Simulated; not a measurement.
**CoH: one candidate structure**

Aim: relax CoH from this start, tungsten carbide type (P-6m2, No. 187), and see where it ends.

Computed with an electronic-structure code (DFT PBE, scalar-relativistic, plane waves, PAW, unless a step's input says otherwise).

### 1 The structure to begin with

Symmetry: P-6m2, No. 187, hexagonal system. The conventional cell has a = 2.416 Å, b = 2.416 Å, c = 2.356 Å, α = 90.00°, β = 90.00°, γ = 120.00°. Co (site symmetry -6m2) has 6 H at 1.83 Å as nearest neighbours. Around H (site symmetry -6m2) lie 6 Co at 1.83 Å.

Coordinates:

```
CELL_PARAMETERS angstrom
2.41588 0.00000 0.00000
-1.20794 2.09222 0.00000
0.00000 0.00000 2.35633
ATOMIC_POSITIONS crystal
Co 0.00000 0.00000 0.00000
H 0.66667 0.33333 0.50000
```

### 2 A first look at the start

Input file input.yaml:

```yaml
crystal:
  lattice:
    - [2.4158820597, 0.0, 0.0]
    - [-1.2079410298, 2.0922152362, 0.0]
    - [0.0, 0.0, 2.3563271723]
  atoms:
    - { symbol: Co, position: [0.0, 0.0, 0.0], spin: 3.0 }
    - { symbol: H, position: [0.6666666667, 0.3333333333, 0.5] }
basis:
  ecutwfc: 420
kpoints:
  mp_grid: { grid: [12, 12, 8] }
hamiltonian:
  xc: pbe
scf:
  occupations: { method: gaussian, width: 0.1 }
  lower_state_search: "off"
output:
  forces: true
  stress: true
  eigenvalues: true
  populations: true
magnetization:
  spin_polarized: true
```

Command:

```
dft run input.yaml --threads 1 --pin off --max-ram 2560MiB --backend cpu --events-out ev --progress --plain --runs-dir out
```

The program printed, shortened:

```text
Warning: RAYON_NUM_THREADS=1 ignored (pool sized by the plan → 1); use --threads N
[...]
Pseudopotentials: kind: paw
Pseudopotential: Co, paw, valence charge 17, recommended cutoff 420 eV (normal), Co.paw
Pseudopotential: H, paw, valence charge 1, recommended cutoff 420 eV (normal), H.paw
Functional definition: PBE
[...]
Crystal: 2 atoms, lattice volume = 11.910 Å³
Basis set: ecut = 420 eV, 229 PW (Γ), exchange–correlation on 36×36×32 points (8 copies of the dense FFT grid, shifted against one another)
Bands: 15, of which v1, the nominal top of the filled ones, is band 9 counted from 1 (8 counted from 0)
Symmetry: 12 space group operations
Space group: P-6m2 (ITA 187), of the structure as read, at distance tolerance 2.3e-5 Å
[...]
Fermi energy:    18.682191 eV
[...]
--- Forces (eV/Å), atoms counted from 1 ---
  atom   1  Co     0.00000000    -0.00000000    -0.00000000
  atom   2  H     -0.00000000    -0.00000000     0.00000000
[...]
--- Stress (GPa, compression-positive) ---
       26.148308       0.000000      -0.000000
        0.000000      26.148308       0.000000
       -0.000000       0.000000      33.420939
  P = ⅓ Tr σ = 28.5725 GPa (285.725 kbar)
--- Band table (eV; the first three rows and the last of 190) ---
  k-point 0 ↑: bands = ["-76.7954", "-39.9546", "-39.9546", "-39.8358", "5.8560", "14.4807", "16.2290", "16.2290", "18.3467", "18.3467", "32.0569", "34.1966", "40.2824", "42.2430", "42.2430"]
[...]
--- Löwdin populations: 2 sites ---
  site symbol       q [e]    m [muB]
     0     Co     16.6599     0.8558
     1      H      1.1832    -0.0026
  spilling = 0.008714 (of n_electrons = 18.000000)
```

Wall time 3.1 s (1 thread of Intel Xeon 6975P-C (Granite Rapids), shared host); peak memory 0.32 GiB.

Site by site:

| atom | moment in the atom's sphere (μB) | Löwdin electrons |
| --- | --- | --- |
| Co1 | 0.79 | 16.66 |
| H2 | -0.01 | 1.18 |

The Löwdin counts miss 0.16 of the 18 electrons, which the atomic orbitals do not span, so they are no charges.

The probe gives pressure 28.6 GPa, largest force 0.00 eV/Å, gap on this mesh none (metal). With stress or forces this large, a rough relaxation on a coarse mesh goes ahead of the careful one.

(Continued in part 2 of 3.)
